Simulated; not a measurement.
# Sodium, beta-Sn type under r²SCAN: from relaxation to bulk modulus

What does r²SCAN give for sodium in the beta-Sn type structure? We relax it, solve it on a dense k-mesh, switch on spin-orbit coupling, then scale the cell to 7 volumes from 88 to 112 % of the relaxed one and try a fit of the equation of state. The k-meshes are 10×10×7 for the relaxation; 17×17×16 for the dense run; 10×10×10 for spin-orbit coupling; 11×11×11 for the volumes.

Computed with an electronic-structure code (DFT r2SCAN, plane waves (500 eV) with PAW, scalar-relativistic; PBE-made PAW files, unless a step says otherwise).

### Step 1. The system as given

Symmetry: I4_1/amd, No. 141, tetragonal system. Conventional cell: a = 6.620 Å, b = 6.620 Å, c = 3.614 Å, α = 90.00°, β = 90.00°, γ = 90.00°. Around Na (site symmetry -4m2) lie 6 Na at 3.43 to 3.61 Å.

As a file:

```
Na
1.0
    -3.30983    3.30983    1.80717
     3.30983   -3.30983    1.80717
     3.30983    3.30983   -1.80717
Na
2
Direct
  0.00000 0.00000 0.00000
  0.75000 0.25000 0.50000
```

### Step 2. Relaxing cell and atoms

input.yaml reads:

```yaml
crystal:
  lattice:
    - [-3.3098293414, 3.3098293414, 1.8071668204]
    - [3.3098293414, -3.3098293414, 1.8071668204]
    - [3.3098293414, 3.3098293414, -1.8071668204]
  atoms:
    - { symbol: Na, position: [0.0, 0.0, 0.0] }
    - { symbol: Na, position: [0.75, 0.25, 0.5] }
hamiltonian:
  xc: r2scan
  pseudopotentials:
    kind: paw
    paw:
      Na: "pseudopotentials/Na.paw"
basis:
  ecutwfc: 500
  fft_grid_basis: typed
kpoints:
  mp_grid: { grid: [10, 10, 7], shift: [0, 0, 0] }
magnetization:
  spin_polarized: false
scf:
  occupations: { method: fermi_dirac, width: 0.1 }
relax:
  max_steps: 60
  f_tol: 0.01
  cell: {}
```

The run is started by

```sh
$ dft run input.yaml --threads 1 --pin off --max-ram 3584MiB --backend cpu --events-out ev --progress --plain --runs-dir out
```

The program printed:

```text
Warning: crystal.symmetry: narrowed to the stabiliser of the k-point mesh — unitary ops 16 → 4; excluded 12 operations that carry a point of the 10×10×7 mesh (shift [0, 0, 0]) off the mesh (the run samples exactly the mesh kpoints.mp_grid names, as under crystal.symmetry.detect: false, and its converged state has the mesh's symmetry, not the crystal's; ε∞, the Born charges and the force constants of a linear response (`dielectric:` by the response, `phonons.method: dfpt`) are averaged over those of the crystal's operations that the state keeps within a tolerance, where `mesh_tensors`, `unaveraged_element` or `gamma_mean_max_change_ev_ang2` stands beside them; a row that `dielectric.field_direction` solves alone is averaged likewise, with nothing beside; a Γ-centred mesh of equal divisions is mapped onto itself by every operation and keeps the whole group, as does a half-shifted one under kpoints.further_shifts: images)
Engine: dft, x86_64-unknown-linux-gnu
Pseudopotentials: kind: paw
Pseudopotential: Na, paw, valence charge 9, recommended cutoff 500 eV (meta_gga), <dir>
Functional definition: r2SCAN
  parameter k0 = 0.174
  parameter k1 = 0.065
  parameter a1 = 4.9479
  exchange = r2scan_x(k0 = k0, k1 = k1, a1 = a1)
  correlation = r2scan_c
Crystal: 2 atoms, lattice volume = 79.190 Å³
Basis set: ecut = 500 eV, 1999 PW (Γ), exchange–correlation on 160×160×160 points (64 copies of the dense FFT grid, shifted against one another)
Bands: 13, of which v1, the nominal top of the filled ones, is band 9 counted from 1 (8 counted from 0)
Symmetry: 4 space group operations
k-points: 196 of 700
Non-local potential: Na, projectors of the file, l = 0: 3, l = 1: 2, l = 2: 1
PAW form: soft (Blöchl's): semilocal exchange-correlation on the pseudo side does not see the compensation charge
PAW frozen core: Na, regenerated for the run's functional (the file was generated under x = pbe(κ = 0.804, μ = 0.2195149727645171), c = pbe(β = 0.06672455060314922))
PAW one-centre angular grid: Na, 302 points (default); XC on 339 of its mesh's 2595 points in the sphere
Initial density: superposition of atomic densities (neutral atoms: chi_scale 0, normalization atom), corrected by the library's trained network
Initial wavefunctions: pseudopotential atomic-orbital guess
Functional: x = r2scan, c = r2scan; τ floored in thin density (d = 2e-4 eV/Å³)
SCF iter   1: F=—  HF=-2977.098124 eV  |F-HF|=—  |Δ(HF+E_count)|=         —  Δρ=6.89e-3  dr2=1.69e-2  dr2_τ=2.27e-4  ethr=1.77e-3  ⟨swp⟩=3.9  Hψ=12616  notcnv=0
preconditioner: auto → Kerker (q_TF=auto, 2.131 Å⁻¹)  [metal: Δε(μ)=0.019 eV  Ē_g=4.886 eV  σ=0.100 eV  W_gap=0.05  n_scr=16 (ndim 8)  ℏωp=5.9 eV  f_vac=0.000  D(μ)=1.05/eV (n_scr^D=4)]
SCF iter   2: F=—  HF=-2977.087736 eV  |F-HF|=—  |Δ(HF+E_count)|=   1.04e-2  Δρ=2.31e-3  dr2=2.44e-3  dr2_τ=6.07e-4  ethr=9.39e-5  ⟨swp⟩=2.0  Hψ=6664  notcnv=0
SCF iter   3: F=—  HF=-2977.088383 eV  |F-HF|=—  |Δ(HF+E_count)|=   6.47e-4  Δρ=6.61e-4  dr2=3.59e-4  dr2_τ=3.69e-5  ethr=1.35e-5  ⟨swp⟩=2.0  Hψ=4321  notcnv=0
SCF iter   4: F=—  HF=-2977.088711 eV  |F-HF|=—  |Δ(HF+E_count)|=   3.28e-4  Δρ=1.41e-4  dr2=2.28e-5  dr2_τ=1.13e-6  ethr=1.99e-6  ⟨swp⟩=1.9  Hψ=2844  notcnv=0
SCF iter   5: F=—  HF=-2977.088710 eV  |F-HF|=—  |Δ(HF+E_count)|=   7.30e-7  Δρ=3.80e-5  dr2=1.91e-6  dr2_τ=5.93e-8  ethr=1.27e-7  ⟨swp⟩=2.5  Hψ=3907  notcnv=0
SCF iter   6: F=-2977.088709 eV  HF=-2977.088709 eV  |F-HF|=2.93e-8  |Δ(HF+E_count)|=   1.23e-6  Δρ=6.14e-6  dr2=2.84e-8  dr2_τ=2.10e-9  ethr=5.56e-10  ⟨swp⟩=2.9  Hψ=9587  notcnv=0
SCF 1 converged in 6 iterations: F = -2977.088709 eV  dr2 = 2.84e-8
relax step   1: F+E_penalty+E_count = -2977.08870865 eV  Δ(F+E_penalty+E_count) = +0.000e0 eV  max|allowed force component| = 1.673e-5 eV/Å  Δτ_max = 0.0000 Å  P = -0.112 GPa  Ω = 79.190 Å³  (6 SCF iters, dr2 threshold 1.00e-7 eV, accepted)
Crystal: 2 atoms, lattice volume = 78.931 Å³
Initial density: handed on by an earlier stage of this run
Initial wavefunctions: those handed on with the density
iter 1 solved again at ethr=9.34e-9 eV; its pass at ethr=3.10e-3 eV (dr2=1.68e-6 eV) is discarded
SCF iter   1: F=—  HF=-2977.088728 eV  |F-HF|=—  |Δ(HF+E_count)|=         —  Δρ=3.74e-5  dr2=8.34e-7  dr2_τ=5.45e-5  ethr=9.34e-9  ⟨swp⟩=3.8  Hψ=19124  notcnv=0
preconditioner: auto → Kerker (q_TF=auto, 2.133 Å⁻¹)  [metal: Δε(μ)=0.021 eV  Ē_g=4.856 eV  σ=0.100 eV  W_gap=0.05  n_scr=16 (ndim 8)  ℏωp=5.9 eV  f_vac=0.000  D(μ)=1.05/eV (n_scr^D=4)]
SCF iter   2: F=—  HF=-2977.089014 eV  |F-HF|=—  |Δ(HF+E_count)|=   2.85e-4  Δρ=2.93e-5  dr2=3.42e-7  dr2_τ=4.63e-8  ethr=4.63e-9  ⟨swp⟩=2.9  Hψ=4625  notcnv=0
SCF iter   3: F=—  HF=-2977.089014 eV  |F-HF|=—  |Δ(HF+E_count)|=   1.84e-7  Δρ=1.90e-5  dr2=1.75e-7  dr2_τ=2.69e-8  ethr=1.90e-9  ⟨swp⟩=2.0  Hψ=4328  notcnv=0
SCF iter   4: F=-2977.089014 eV  HF=-2977.089014 eV  |F-HF|=1.93e-8  |Δ(HF+E_count)|=   1.72e-7  Δρ=1.18e-5  dr2=5.32e-8  dr2_τ=2.82e-9  ethr=4.09e-10  ⟨swp⟩=2.8  Hψ=9662  notcnv=0
SCF 2 converged in 4 iterations: F = -2977.089014 eV  dr2 = 5.32e-8
relax step   2: F+E_penalty+E_count = -2977.08901408 eV  Δ(F+E_penalty+E_count) = -3.054e-4 eV  max|allowed force component| = 8.716e-6 eV/Å  Δτ_max = 0.0000 Å  P = -0.091 GPa  Ω = 78.931 Å³  energy of the carried Pulay correction = +1.123e-5 eV  (4 SCF iters, dr2 threshold 7.36e-8 eV, accepted)
Crystal: 2 atoms, lattice volume = 74.554 Å³
Basis set: ecut = 500 eV, 1911 PW (Γ), exchange–correlation on 160×160×160 points (64 copies of the dense FFT grid, shifted against one another)
iter 1 solved again at ethr=1.73e-6 eV; its pass at ethr=3.10e-3 eV (dr2=3.11e-4 eV) is discarded
SCF iter   1: F=—  HF=-2976.950505 eV  |F-HF|=—  |Δ(HF+E_count)|=         —  Δρ=6.13e-4  dr2=3.06e-4  dr2_τ=2.08e-2  ethr=1.73e-6  ⟨swp⟩=2.0  Hψ=19819  notcnv=0
preconditioner: auto → Kerker (q_TF=auto, 2.153 Å⁻¹)  [metal: Δε(μ)=0.005 eV  Ē_g=5.036 eV  σ=0.100 eV  W_gap=0.01  n_scr=16 (ndim 8)  ℏωp=6.1 eV  f_vac=0.000  D(μ)=0.94/eV (n_scr^D=4)]
SCF iter   2: F=—  HF=-2977.093333 eV  |F-HF|=—  |Δ(HF+E_count)|=   1.43e-1  Δρ=4.20e-4  dr2=8.20e-5  dr2_τ=3.24e-5  ethr=1.70e-6  ⟨swp⟩=2.9  Hψ=5357  notcnv=0
SCF iter   3: F=—  HF=-2977.093532 eV  |F-HF|=—  |Δ(HF+E_count)|=   1.99e-4  Δρ=2.45e-4  dr2=3.53e-5  dr2_τ=6.13e-6  ethr=4.55e-7  ⟨swp⟩=2.8  Hψ=4442  notcnv=0
SCF iter   4: F=—  HF=-2977.093571 eV  |F-HF|=—  |Δ(HF+E_count)|=   3.91e-5  Δρ=8.17e-5  dr2=4.39e-6  dr2_τ=4.89e-7  ethr=1.96e-7  ⟨swp⟩=2.0  Hψ=4330  notcnv=0
SCF iter   5: F=—  HF=-2977.093575 eV  |F-HF|=—  |Δ(HF+E_count)|=   4.44e-6  Δρ=5.72e-5  dr2=1.48e-6  dr2_τ=3.51e-7  ethr=2.44e-8  ⟨swp⟩=1.9  Hψ=2779  notcnv=0
SCF iter   6: F=—  HF=-2977.093577 eV  |F-HF|=—  |Δ(HF+E_count)|=   1.37e-6  Δρ=2.17e-5  dr2=2.61e-7  dr2_τ=5.37e-8  ethr=8.24e-9  ⟨swp⟩=2.9  Hψ=4333  notcnv=0
SCF iter   7: F=-2977.093577 eV  HF=-2977.093577 eV  |F-HF|=1.58e-8  |Δ(HF+E_count)|=   2.43e-7  Δρ=6.61e-6  dr2=2.53e-8  dr2_τ=4.98e-9  ethr=2.84e-10  ⟨swp⟩=2.9  Hψ=10465  notcnv=0
SCF 3 converged in 7 iterations: F = -2977.093577 eV  dr2 = 2.53e-8
relax step   3: F+E_penalty+E_count = -2977.09357689 eV  Δ(F+E_penalty+E_count) = -4.563e-3 eV  max|allowed force component| = 8.168e-4 eV/Å  Δτ_max = 0.0007 Å  P = +0.315 GPa  Ω = 74.554 Å³  energy of the carried Pulay correction = +2.070e-4 eV  (7 SCF iters, dr2 threshold 5.12e-8 eV, accepted)
[... from here on, the SCF cycles and remarks between the steps are left out ...]
relax step   4: F+E_penalty+E_count = -2977.10060855 eV  Δ(F+E_penalty+E_count) = -7.032e-3 eV  max|allowed force component| = 1.773e-3 eV/Å  Δτ_max = 0.0021 Å  P = +0.652 GPa  Ω = 71.470 Å³  energy of the carried Pulay correction = +3.518e-4 eV  (6 SCF iters, dr2 threshold 2.00e-7 eV, accepted)
relax step   5: F+E_penalty+E_count = -2977.11801650 eV  Δ(F+E_penalty+E_count) = -1.741e-2 eV  max|allowed force component| = 4.976e-3 eV/Å  Δτ_max = 0.0031 Å  P = +0.806 GPa  Ω = 70.073 Å³  energy of the carried Pulay correction = +4.193e-4 eV  (5 SCF iters, dr2 threshold 2.00e-7 eV, accepted)
relax step   6: F+E_penalty+E_count = -2977.13982832 eV  Δ(F+E_penalty+E_count) = -2.181e-2 eV  max|allowed force component| = 1.013e-2 eV/Å  Δτ_max = 0.0079 Å  P = +0.992 GPa  Ω = 68.538 Å³  energy of the carried Pulay correction = +4.950e-4 eV  (6 SCF iters, dr2 threshold 2.00e-7 eV, accepted)
relax step   7: F+E_penalty+E_count = -2977.16251057 eV  Δ(F+E_penalty+E_count) = -2.268e-2 eV  max|allowed force component| = 2.141e-2 eV/Å  Δτ_max = 0.0160 Å  P = +1.168 GPa  Ω = 67.133 Å³  energy of the carried Pulay correction = +5.655e-4 eV  (5 SCF iters, dr2 threshold 2.00e-7 eV, accepted)
relax step   8: F+E_penalty+E_count = -2977.19214105 eV  Δ(F+E_penalty+E_count) = -2.963e-2 eV  max|allowed force component| = 4.975e-2 eV/Å  Δτ_max = 0.0353 Å  P = +0.763 GPa  Ω = 69.384 Å³  energy of the carried Pulay correction = +4.526e-4 eV  (8 SCF iters, dr2 threshold 2.00e-7 eV, accepted)
relax step   9: F+E_penalty+E_count = -2977.20906007 eV  Δ(F+E_penalty+E_count) = -1.692e-2 eV  max|allowed force component| = 6.945e-2 eV/Å  Δτ_max = 0.0697 Å  P = +0.151 GPa  Ω = 73.437 Å³  energy of the carried Pulay correction = +2.579e-4 eV  (7 SCF iters, dr2 threshold 2.00e-7 eV, accepted)
relax step  10: F+E_penalty+E_count = -2977.21769600 eV  Δ(F+E_penalty+E_count) = -8.636e-3 eV  max|allowed force component| = 1.287e-3 eV/Å  Δτ_max = 0.0478 Å  P = +0.006 GPa  Ω = 73.900 Å³  energy of the carried Pulay correction = +2.371e-4 eV  (17 SCF iters, dr2 threshold 2.00e-7 eV, accepted)
relax step  11: F+E_penalty+E_count = -2977.21798234 eV  Δ(F+E_penalty+E_count) = -2.863e-4 eV  max|allowed force component| = 4.821e-5 eV/Å  Δτ_max = 0.0015 Å  P = +0.017 GPa  Ω = 74.059 Å³  energy of the carried Pulay correction = +2.298e-4 eV  (5 SCF iters, dr2 threshold 2.78e-8 eV, accepted)
relax step  12: F+E_penalty+E_count = -2977.21800380 eV  Δ(F+E_penalty+E_count) = -2.146e-5 eV  max|allowed force component| = 8.054e-5 eV/Å  Δτ_max = 0.0001 Å  P = +0.002 GPa  Ω = 74.137 Å³  energy of the carried Pulay correction = +2.261e-4 eV  (5 SCF iters, dr2 threshold 7.20e-9 eV, accepted)
relax step  13: F+E_penalty+E_count = -2977.22709324 eV  Δ(F+E_penalty+E_count) = -9.089e-3 eV  max|allowed force component| = 6.463e-5 eV/Å  Δτ_max = 0.0000 Å  P = +0.173 GPa  Ω = 74.137 Å³  stress off target by 4.96e-1 GPa  SCF on the basis re-selected at this cell (its energy is not comparable with the rows above)  (9 SCF iters)
relax step  14: F+E_penalty+E_count = -2977.23005500 eV  Δ(F+E_penalty+E_count) = -2.962e-3 eV  max|allowed force component| = 3.097e-4 eV/Å  Δτ_max = 0.0003 Å  P = +0.042 GPa  Ω = 75.341 Å³  energy of the carried Pulay correction = -5.984e-5 eV  (7 SCF iters, dr2 threshold 2.00e-7 eV, accepted)
relax step  15: F+E_penalty+E_count = -2977.23026879 eV  Δ(F+E_penalty+E_count) = -2.138e-4 eV  max|allowed force component| = 1.033e-4 eV/Å  Δτ_max = 0.0002 Å  P = +0.009 GPa  Ω = 75.662 Å³  energy of the carried Pulay correction = -7.561e-5 eV  (5 SCF iters, dr2 threshold 4.29e-8 eV, accepted)
relax step  16: F+E_penalty+E_count = -2977.23027995 eV  Δ(F+E_penalty+E_count) = -1.117e-5 eV  max|allowed force component| = 2.275e-5 eV/Å  Δτ_max = 0.0001 Å  P = -0.000 GPa  Ω = 75.752 Å³  energy of the carried Pulay correction = -8.000e-5 eV  (7 SCF iters, accepted)
iter 1 solved again at ethr=2.23e-9 eV; its pass at ethr=3.10e-3 eV (dr2=4.01e-7 eV) is discarded
SCF iter   1: F=—  HF=-2977.230338 eV  |F-HF|=—  |Δ(HF+E_count)|=         —  Δρ=1.54e-4  dr2=3.94e-7  dr2_τ=3.67e-7  ethr=2.23e-9  ⟨swp⟩=3.8  Hψ=20634  notcnv=0
SCF iter   2: F=—  HF=-2977.230433 eV  |F-HF|=—  |Δ(HF+E_count)|=   9.48e-5  Δρ=7.76e-5  dr2=9.95e-8  dr2_τ=2.22e-6  ethr=2.19e-9  ⟨swp⟩=2.1  Hψ=4428  notcnv=0
SCF iter   3: F=—  HF=-2977.230396 eV  |F-HF|=—  |Δ(HF+E_count)|=   3.75e-5  Δρ=1.05e-5  dr2=4.27e-9  dr2_τ=3.97e-8  ethr=5.53e-10  ⟨swp⟩=2.2  Hψ=4450  notcnv=0
SCF iter   4: F=—  HF=-2977.230395 eV  |F-HF|=—  |Δ(HF+E_count)|=   5.43e-7  Δρ=1.82e-6  dr2=2.18e-9  dr2_τ=5.86e-10  ethr=2.37e-11  ⟨swp⟩=2.0  Hψ=4412  notcnv=0
SCF iter   5: F=—  HF=-2977.230395 eV  |F-HF|=—  |Δ(HF+E_count)|=   1.02e-8  Δρ=6.69e-7  dr2=6.72e-10  dr2_τ=2.30e-11  ethr=1.21e-11  ⟨swp⟩=2.0  Hψ=4029  notcnv=0
SCF iter   6: F=—  HF=-2977.230395 eV  |F-HF|=—  |Δ(HF+E_count)|=  1.97e-10  Δρ=1.79e-7  dr2=4.80e-11  dr2_τ=4.38e-12  ethr=3.73e-12  ⟨swp⟩=1.8  Hψ=2807  notcnv=0
SCF iter   7: F=-2977.230395 eV  HF=-2977.230395 eV  |F-HF|=1.18e-11  |Δ(HF+E_count)|=  2.07e-10  Δρ=7.06e-8  dr2=5.84e-12  dr2_τ=3.91e-13  ethr=1.00e-12  ⟨swp⟩=5.2  Hψ=10631  notcnv=0
SCF 17 converged in 7 iterations: F = -2977.230395 eV  dr2 = 5.84e-12
relax step  17: F+E_penalty+E_count = -2977.23039522 eV  Δ(F+E_penalty+E_count) = -1.153e-4 eV  max|allowed force component| = 2.276e-5 eV/Å  Δτ_max = 0.0000 Å  P = +0.002 GPa  Ω = 75.752 Å³  stress off target by 4.06e-3 GPa  SCF on the basis re-selected at this cell (its energy is not comparable with the rows above)  (7 SCF iters)
basis re-selected at this cell: Δ(F+E_penalty+E_count) = -1.153e-4 eV, ΔP = +0.002 GPa vs the last step (what re-selecting the basis moved, of the pressure what is left beyond the Pulay correction that the steps carried, after the strain that the cell walked since its last selection, with what the two solves' SCF thresholds leave and, on support functions, any second-order correction that the steps lacked; it is no measure of the basis error at this ecutwfc). This SCF's stress stands 4.06e-3 GPa from its target on what of the cell is left free (relax.cell.stress_tol is 5.00e-2 GPa) and its largest allowed force component is 2.28e-5 eV/Å (relax.f_tol is 1.00e-2 eV/Å): within both
SCF converged after 7 iterations
Free energy (F): -2977.230395 eV
Harris-Foulkes:  -2977.230395 eV  (|F-HF|=1.18e-11)
Internal energy: -2977.202693 eV  (E = F + TS)
E sigma→0 (E₀):  -2977.216544 eV
Entropy (-TS):   -0.027702 eV (-13.851 meV/atom)
Fermi energy:    1.694652 eV
--- Per-component energies (eV) ---
  E_band       = -506.260365
  E_kinetic    = 240.206204
  E_local      = -2906.033370  (includes V_loc(G=0)·N_el)
  E_nonlocal   = 231.793590
  E_hartree    = 1065.741772
  E_xc         = -71.432254
  E_vxc        = -107.510254  (∫ρ·V_xc dr)
  E_paw        = -535.504557  (= ΣΔE_a)
  E_vpaw       = -105.892330  (= ΣTr[D̂ρ^β])
  E_aug_tail   = -0.000001  (compensation charges beyond the density's cutoff)
  E_vtau       = 9.692310  (kinetic-family band-sum trace: ∫τ·v_τ [+ j·A + Jᵃ·Aᵃ] dr)
  E_ewald      = -1001.921544
  E_core_change = -0.052535  (= ΣΔE_core)
  E_smearing   = -0.027702  (= −TS)
  E_closure    = 0.000000  (closes the sum)
  Σ components = -2977.230395   (vs F -2977.230395, Δ=0.00e0)
--- Forces (eV/Å), atoms counted from 1 ---
  atom   1  Na     0.00002276    -0.00002276     0.00000000
  atom   2  Na    -0.00002276     0.00002276    -0.00000000
  max |Σ_I F_I| component: 0.00e0 eV/Å
--- Stress (GPa, compression-positive) ---
        0.001673      -0.002382      -0.001271
       -0.002382       0.001673      -0.001271
       -0.001271      -0.001271       0.002174
  P = ⅓ Tr σ = 0.0018 GPa (0.018 kbar)
--- Relaxed structure (15 steps of the walk, 15 accepted, 2 SCFs on fresh bases) ---
  F+E_penalty+E_count = -2977.23039522 eV   max|allowed force component| = 2.276e-5 eV/Å   (the final SCF, on the basis selected at the relaxed cell)
  cell:  # Å, volume = 75.7521 Å³
    - [-4.437801903880548, 4.446464806972731, 1.8295059597130767]
    - [4.446464806972731, -4.437801903880548, 1.8295059597130767]
    - [2.325992974952637, 2.325992974952637, -1.8136398368335827]
  atoms:
    - { symbol: Na, position: [0.0001631792399115288, -0.00016317923991152771, 1.0841845306239436e-18] }
    - { symbol: Na, position: [0.7498368207600884, 0.2501631792399115, 0.4999999999999999] }
```

It took 8.8 min on 1 thread of Intel Xeon Platinum 8259CL at 2.50GHz (Skylake/Cascade Lake), shared host; peak memory 1 GiB.

Relaxation path:

| step | energy change (meV/atom) | largest force (eV/Å) | pressure (GPa) | volume (Å³/atom) |
| --- | --- | --- | --- | --- |
| 1 | 0.00 | 0.0000 | -0.11 | 39.595 |
| 2 | -0.15 | 0.0000 | -0.09 | 39.466 |
| 3 | -2.43 | 0.0008 | 0.32 | 37.277 |
| 4 | -5.95 | 0.0018 | 0.65 | 35.735 |
| 5 | -14.65 | 0.0050 | 0.81 | 35.037 |
| 6 | -25.56 | 0.0101 | 0.99 | 34.269 |
| 7 | -36.90 | 0.0214 | 1.17 | 33.566 |
| 8 | -51.72 | 0.0497 | 0.76 | 34.692 |
| 9 | -60.18 | 0.0694 | 0.15 | 36.718 |
| 10 | -64.49 | 0.0013 | 0.01 | 36.950 |
| 11 | -64.64 | 0.0000 | 0.02 | 37.030 |
| 12 | -64.65 | 0.0001 | 0.00 | 37.068 |
| 13 | -69.19 | 0.0001 | 0.17 | 37.068 |
| 14 | -70.67 | 0.0003 | 0.04 | 37.671 |
| 15 | -70.78 | 0.0001 | 0.01 | 37.831 |
| 16 | -70.79 | 0.0000 | 0.00 | 37.876 |
| 17 | -70.84 | 0.0000 | 0.00 | 37.876 |

Steps that repeat a cell are solved on a basis chosen anew, so their changes of energy are no gain of the relaxation.

Changes in the cell that was computed:

|  | before | after | change |
| --- | --- | --- | --- |
| a (Å) | 5.018 | 6.543 | +30.4 % |
| b (Å) | 5.018 | 6.543 | +30.4 % |
| c (Å) | 5.018 | 3.756 | -25.1 % |
| α (°) | 97.45 | 97.71 | +0.3 % |
| β (°) | 97.45 | 97.71 | +0.3 % |
| γ (°) | 137.78 | 147.53 | +7.1 % |
| volume (Å³/atom) | 39.595 | 37.876 | -4.3 % |
| shortest distance (Å) | 3.431 | 3.659 | +6.6 % |
| space group (spins left aside) | I4_1/amd | C2/c | changed |

### Step 3. The energy on a finer k-mesh

input.yaml reads:

```yaml
crystal:
  lattice:
    - [-4.4378019039, 4.446464807, 1.8295059597]
    - [4.446464807, -4.4378019039, 1.8295059597]
    - [2.325992975, 2.325992975, -1.8136398368]
  atoms:
    - { symbol: Na, position: [0.0001631792, 0.9998368208, 0.0] }
    - { symbol: Na, position: [0.7498368208, 0.2501631792, 0.5] }
hamiltonian:
  xc: r2scan
  pseudopotentials:
    kind: paw
    paw:
      Na: "pseudopotentials/Na.paw"
basis:
  ecutwfc: 500
  fft_grid_basis: typed
kpoints:
  mp_grid: { grid: [17, 17, 16], shift: [0, 0, 0] }
magnetization:
  spin_polarized: false
scf:
  occupations: { method: fermi_dirac, width: 0.1 }
```

The run is started by

```sh
$ dft run input.yaml --threads 1 --pin off --max-ram 3584MiB --backend cpu --events-out ev --progress --plain --runs-dir out
```

The program printed, cut to the lines that bear on the results:

```text
[...]
[... 3 set-up lines as earlier in the session ...]
[...]
Crystal: 2 atoms, lattice volume = 75.752 Å³
Basis set: ecut = 500 eV, 1921 PW (Γ), exchange–correlation on 192×192×120 points (64 copies of the dense FFT grid, shifted against one another)
Bands: 13, of which v1, the nominal top of the filled ones, is band 9 counted from 1 (8 counted from 0)
[... 1 set-up line as earlier in the session ...]
Space group: C2/c (ITA 15), of the structure as read, at distance tolerance 4.2e-5 Å
k-points: 1233 of 4624
[...]
SCF iter   1: F=—  HF=-2977.235066 eV  |F-HF|=—  |Δ(HF+E_count)|=         —  Δρ=7.11e-3  dr2=1.71e-2  dr2_τ=2.35e-4  ethr=1.77e-3  ⟨swp⟩=4.0  Hψ=79080  notcnv=0
[...]
SCF iter   6: F=-2977.226233 eV  HF=-2977.226233 eV  |F-HF|=3.34e-8  |Δ(HF+E_count)|=   2.66e-7  Δρ=5.57e-6  dr2=1.53e-8  dr2_τ=1.94e-9  ethr=5.56e-10  ⟨swp⟩=2.4  Hψ=32833  notcnv=0
[...]
SCF converged after 6 iterations
Free energy (F): -2977.226233 eV
[...]
E sigma→0 (E₀):  -2977.211137 eV
Entropy (-TS):   -0.030191 eV (-15.096 meV/atom)
Fermi energy:    1.675684 eV
[...]
```

Wall time 2.2 min (1 thread of Intel Xeon Platinum 8259CL at 2.50GHz (Skylake/Cascade Lake), shared host); peak memory 1.8 GiB.

(Continued in part 2 of 2.)
